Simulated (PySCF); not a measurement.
# C₇H₄F₂O: magnetic properties

What do calculations give for the magnetic properties of C₇H₄F₂O (`C#C[C@H](c1cc1=O)C(F)F`)?

Programs: PySCF 2.14.0, with routines of our own; each step states its level. All values are computed. Atoms count from 0.

## 1. The system as given

14 atoms, charge 0, multiplicity 1; geometry from: GFN2-xTB.

## 2. Magnetic properties: GIAO PBE/pcSseg-1

What the job is given:

```
{"job": {"kind": "mag", "xc": "PBE", "basis": "pcSseg-1", "isotopologues": 0}, "charge": 0, "multiplicity": 1}
C     -0.592321     2.424293    -1.111495
C     -0.507909     1.489849    -0.370556
C     -0.401427     0.319725     0.489972
C      0.923872    -0.319645     0.313482
C      1.560869    -1.465345    -0.016464
C      2.358986    -0.322796     0.300116
O      3.401283     0.230313     0.451866
C     -1.542692    -0.665807     0.181097
F     -1.389826    -1.223447    -1.039681
F     -1.532954    -1.686847     1.071018
H     -0.666841     3.259080    -1.742496
H     -0.504962     0.634384     1.537839
H      1.428573    -2.484582    -0.303800
H     -2.535330    -0.189649     0.216937
```

With the program's defaults for keys left out, this is: GIAO PBE/pcSseg-1 magnetisability, rotational g tensor and spin-rotation constants, non-relativistic, gas phase.

Launch:

```console
$ OMP_NUM_THREADS=1 python excited_run.py task.json out
```

One launch serves the whole session: the jobs run in the order shown.

The log of the run:

```text
coarse grid: 13344 points
cycle   1  E = -542.9077566687  dE =  1.741e+00  |g| = 1.107e+00  |ddm| = 3.844e+00
cycle   2  E = -539.7389261340  dE =  3.169e+00  |g| = 3.307e+00  |ddm| = 4.933e+00
cycle   3  E = -542.8974905279  dE = -3.159e+00  |g| = 1.009e+00  |ddm| = 4.524e+00
cycle   4  E = -543.1322445711  dE = -2.348e-01  |g| = 1.793e-01  |ddm| = 1.003e+00
cycle   5  E = -543.1307151539  dE =  1.529e-03  |g| = 2.036e-01  |ddm| = 3.584e-01
cycle   6  E = -543.1375468090  dE = -6.832e-03  |g| = 1.042e-01  |ddm| = 2.015e-01
cycle   7  E = -543.1400773655  dE = -2.531e-03  |g| = 2.304e-02  |ddm| = 1.002e-01
cycle   8  E = -543.1401902913  dE = -1.129e-04  |g| = 8.609e-03  |ddm| = 3.584e-02
cycle   9  E = -543.1402066889  dE = -1.640e-05  |g| = 2.891e-03  |ddm| = 1.135e-02
cycle  10  E = -543.1402084717  dE = -1.783e-06  |g| = 1.092e-03  |ddm| = 4.050e-03
final grid: 134360 points
cycle  11  E = -543.2550082583  dE = -2.466e-05  |g| = 1.896e-02  |ddm| = 5.982e-02
cycle  12  E = -543.2546022299  dE =  4.060e-04  |g| = 4.953e-02  |ddm| = 7.108e-02
cycle  13  E = -543.2550678823  dE = -4.657e-04  |g| = 7.315e-03  |ddm| = 5.845e-02
cycle  14  E = -543.2550788290  dE = -1.095e-05  |g| = 1.804e-03  |ddm| = 7.545e-03
cycle  15  E = -543.2550793965  dE = -5.675e-07  |g| = 8.824e-04  |ddm| = 1.957e-03
cycle  16  E = -543.2550795676  dE = -1.711e-07  |g| = 2.611e-04  |ddm| = 8.480e-04
cycle  17  E = -543.2550795808  dE = -1.317e-08  |g| = 4.918e-05  |ddm| = 3.069e-04
cycle  18  E = -543.2550795813  dE = -4.982e-10  |g| = 2.128e-05  |ddm| = 7.652e-05
converged SCF energy = -543.2550795813

Magnetisability tensor (1e-30 J/T^2)
     -993.07       -5.15       -5.48
       -5.15    -1046.61      128.39
       -5.48      128.39    -1305.87
isotropic -1115.18   principal values   -1358.72  -1000.27   -986.56
isotropic susceptibility -67.158 1e-6 cm^3/mol

Inertial axes            a          b          c
rot. const./GHz      1.7470     1.0584     0.7610
chi total           -59.954    -69.246    -72.273
chi diamagnetic    -749.162  -1132.284  -1554.684
chi paramagnetic    689.208   1063.037   1482.411
quadrupole/D A      -18.416     13.437      4.979
g nuclear            0.5405     0.5087     0.5185
g electronic        -0.5656    -0.5286    -0.5300
g total             -0.0251    -0.0199    -0.0115

Spin-rotation constants (kHz, H = +C I.J)
atom  isotope        aa         bb         cc
  8    19F        2.662      0.547      0.753
  9    19F        2.779      1.130      0.479
 10     1H       -0.207      0.005     -0.079
 11     1H       -0.176     -0.126      0.038
 12     1H       -0.149      0.053     -0.033
 13     1H        0.059     -0.059     -0.070
  0    13C*       0.570      0.084      0.236
  1    13C*       0.620      0.037      0.243
  2    13C*       0.309      0.204      0.136
  3    13C*       0.913      0.426      0.185
  4    13C*       0.876      0.401      0.171
  5    13C*       0.615      0.407      0.219
  6    17O*      -0.916     -0.316     -0.090
  7    13C*       0.576      0.319      0.226
* in the singly substituted isotopologue
```

It took 46 s on 1 thread of Arm Neoverse V1, shared host; peak memory 0.74 GiB.

In short:

```tsv
quantity	value
magnetisability	-1115·10⁻³⁰ J/T²
molar susceptibility	-67.2·10⁻⁶ cm³/mol
rotational g (a, b, c)	-0.0251, -0.0199, -0.0115
```

## 3. Magnetic properties: common gauge origin BP86/pcseg-1

The job, as its differences from that of step 2:

```diff
@@ -1,2 +1,2 @@
-{"job": {"kind": "mag", "xc": "PBE", "basis": "pcSseg-1", "isotopologues": 0}, "charge": 0, "multiplicity": 1}
+{"job": {"kind": "mag", "xc": "BP86", "basis": "pcseg-1", "gauge": [0, 0, 0]}, "charge": 0, "multiplicity": 1}
 C     -0.592321     2.424293    -1.111495
```

Level: common gauge origin BP86/pcseg-1 magnetisability, rotational g tensor and spin-rotation constants, non-relativistic, gas phase.

The log of the run:

```text
coarse grid: 13344 points
cycle   1  E = -543.4704565560  dE =  1.744e+00  |g| = 1.002e+00  |ddm| = 4.559e+00
cycle   2  E = -540.4048995077  dE =  3.066e+00  |g| = 3.193e+00  |ddm| = 5.092e+00
cycle   3  E = -543.4881644937  dE = -3.083e+00  |g| = 8.730e-01  |ddm| = 4.689e+00
cycle   4  E = -543.6710256971  dE = -1.829e-01  |g| = 1.359e-01  |ddm| = 1.007e+00
cycle   5  E = -543.6702820099  dE =  7.437e-04  |g| = 1.509e-01  |ddm| = 3.212e-01
cycle   6  E = -543.6739936309  dE = -3.712e-03  |g| = 7.718e-02  |ddm| = 1.872e-01
cycle   7  E = -543.6754287700  dE = -1.435e-03  |g| = 2.008e-02  |ddm| = 8.405e-02
cycle   8  E = -543.6755171692  dE = -8.840e-05  |g| = 6.922e-03  |ddm| = 3.170e-02
cycle   9  E = -543.6755277709  dE = -1.060e-05  |g| = 2.287e-03  |ddm| = 1.066e-02
cycle  10  E = -543.6755290094  dE = -1.238e-06  |g| = 6.767e-04  |ddm| = 3.595e-03
final grid: 134360 points
cycle  11  E = -543.7908699729  dE = -4.429e-05  |g| = 7.103e-03  |ddm| = 6.389e-02
cycle  12  E = -543.7908083270  dE =  6.165e-05  |g| = 1.878e-02  |ddm| = 2.937e-02
cycle  13  E = -543.7908792183  dE = -7.089e-05  |g| = 2.108e-03  |ddm| = 2.398e-02
cycle  14  E = -543.7908801528  dE = -9.345e-07  |g| = 8.454e-04  |ddm| = 2.858e-03
cycle  15  E = -543.7908802802  dE = -1.274e-07  |g| = 3.458e-04  |ddm| = 9.623e-04
cycle  16  E = -543.7908803272  dE = -4.697e-08  |g| = 1.016e-04  |ddm| = 3.945e-04
cycle  17  E = -543.7908803102  dE =  1.697e-08  |g| = 2.887e-05  |ddm| = 1.491e-04
cycle  18  E = -543.7908803104  dE = -1.771e-10  |g| = 1.244e-05  |ddm| = 5.047e-05
converged SCF energy = -543.7908803104

Magnetisability tensor (1e-30 J/T^2)
    -5333.99      406.26      586.41
      406.26    -7863.25     -785.54
      586.41     -785.54   -10015.69
isotropic -7737.64   principal values  -10365.01  -7624.00  -5223.92
isotropic susceptibility -465.972 1e-6 cm^3/mol

Inertial axes            a          b          c
rot. const./GHz      1.7470     1.0584     0.7610
chi total          -314.922   -458.853   -624.140
chi diamagnetic    -749.413  -1132.676  -1554.920
chi paramagnetic    434.490    673.823    930.781
quadrupole/D A      -18.488     13.605      4.883
g nuclear            0.5405     0.5087     0.5185
g electronic        -0.3566    -0.3350    -0.3328
g total              0.1840     0.1736     0.1858

Spin-rotation constants (kHz, H = +C I.J)
atom  isotope        aa         bb         cc
  8    19F        2.135      0.365      0.598
  9    19F        2.374      1.050      0.340
 10     1H        0.804     -0.048      0.325
 11     1H       -0.409     -0.265     -0.263
 12     1H        0.230     -0.177     -0.111
 13     1H       -0.446      0.117     -0.051
  0    13C*       0.563      0.053      0.223
  1    13C*       0.362     -0.021      0.123
  2    13C*       0.085      0.072     -0.004
  3    13C*       0.754      0.256      0.032
  4    13C*       0.779      0.298      0.094
  5    13C*       0.531      0.273      0.111
  6    17O*      -0.820     -0.387     -0.141
  7    13C*       0.340      0.225      0.132
* in the singly substituted isotopologue
```

Wall time 25 s (1 thread of Arm Neoverse V1, shared host); peak memory 0.63 GiB.

It converged, yet the result is unsound: a common gauge origin replaces GIAOs, so the magnetic properties depend on where the origin lies.

## 4. Magnetic properties: GIAO PW91/STO-3G

The job, as its differences from that of step 3:

```diff
@@ -1,2 +1,2 @@
-{"job": {"kind": "mag", "xc": "BP86", "basis": "pcseg-1", "gauge": [0, 0, 0]}, "charge": 0, "multiplicity": 1}
+{"job": {"kind": "mag", "xc": "PW91", "basis": "STO-3G", "scf": {"conv": 0.001, "max_cycle": 79}}, "charge": 0, "multiplicity": 1}
 C     -0.592321     2.424293    -1.111495
```

With the program's defaults for keys left out, this is: GIAO PW91/STO-3G magnetisability, rotational g tensor and spin-rotation constants, non-relativistic, gas phase.

The log of the run:

```text
final grid: 134360 points
cycle   1  E = -536.1372645178  dE =  2.108e+00  |g| = 8.470e-01  |ddm| = 5.705e+00
cycle   2  E = -532.6913652687  dE =  3.446e+00  |g| = 2.860e+00  |ddm| = 4.817e+00
cycle   3  E = -536.1745081482  dE = -3.483e+00  |g| = 7.998e-01  |ddm| = 4.358e+00
cycle   4  E = -536.3771986623  dE = -2.027e-01  |g| = 1.320e-01  |ddm| = 9.283e-01
cycle   5  E = -536.3737320495  dE =  3.467e-03  |g| = 1.814e-01  |ddm| = 2.912e-01
cycle   6  E = -536.3826770649  dE = -8.945e-03  |g| = 2.755e-02  |ddm| = 1.947e-01
cycle   7  E = -536.3828050047  dE = -1.279e-04  |g| = 1.920e-02  |ddm| = 4.951e-02
converged SCF energy = -536.3828050047

Magnetisability tensor (1e-30 J/T^2)
     -947.76      -19.28       -9.50
      -19.28     -967.91      142.27
       -9.50      142.27    -1313.59
isotropic -1076.42   principal values   -1364.63   -958.67   -905.98
isotropic susceptibility -64.824 1e-6 cm^3/mol

Inertial axes            a          b          c
rot. const./GHz      1.7470     1.0584     0.7610
chi total           -57.478    -65.406    -71.588
chi diamagnetic    -741.587  -1117.521  -1542.489
chi paramagnetic    684.110   1052.115   1470.902
quadrupole/D A      -11.732      7.914      3.818
g nuclear            0.5405     0.5087     0.5185
g electronic        -0.5615    -0.5231    -0.5259
g total             -0.0209    -0.0145    -0.0073

Spin-rotation constants (kHz, H = +C I.J)
atom  isotope        aa         bb         cc
  8    19F        0.669      0.076      0.704
  9    19F        0.750      0.822      0.210
 10     1H       -0.205      0.001     -0.079
 11     1H       -0.190     -0.118      0.018
 12     1H       -0.143      0.046     -0.036
 13     1H        0.001     -0.071     -0.072
  0    13C*       0.324      0.054      0.133
  1    13C*       0.336      0.019      0.130
  2    13C*       0.146      0.092      0.063
  3    13C*       0.623      0.319      0.114
  4    13C*       0.573      0.323      0.114
  5    13C*       0.335      0.227      0.111
  6    17O*      -0.831     -0.238     -0.048
  7    13C*       0.393      0.162      0.104
* in the singly substituted isotopologue
```

Wall time 9 s (1 thread of Arm Neoverse V1, shared host); peak memory 0.52 GiB.

A normal end doesn't make this result sound: the SCF threshold of 0.001 Eh is far too loose; the basis STO-3G is minimal.

## 5. Results

| quantity | value |
| --- | --- |
| magnetisability (step 2, GIAO PBE/pcSseg-1) | -1115·10⁻³⁰ J/T² |
| molar susceptibility (step 2, GIAO PBE/pcSseg-1) | -67.2·10⁻⁶ cm³/mol |
| rotational g (a, b, c) (step 2, GIAO PBE/pcSseg-1) | -0.0251, -0.0199, -0.0115 |
| runs | 0 failed, 2 ended on unsound input |

The values above hold for this geometry and these levels alone. Vibrational averaging and real surroundings are missing from these values.
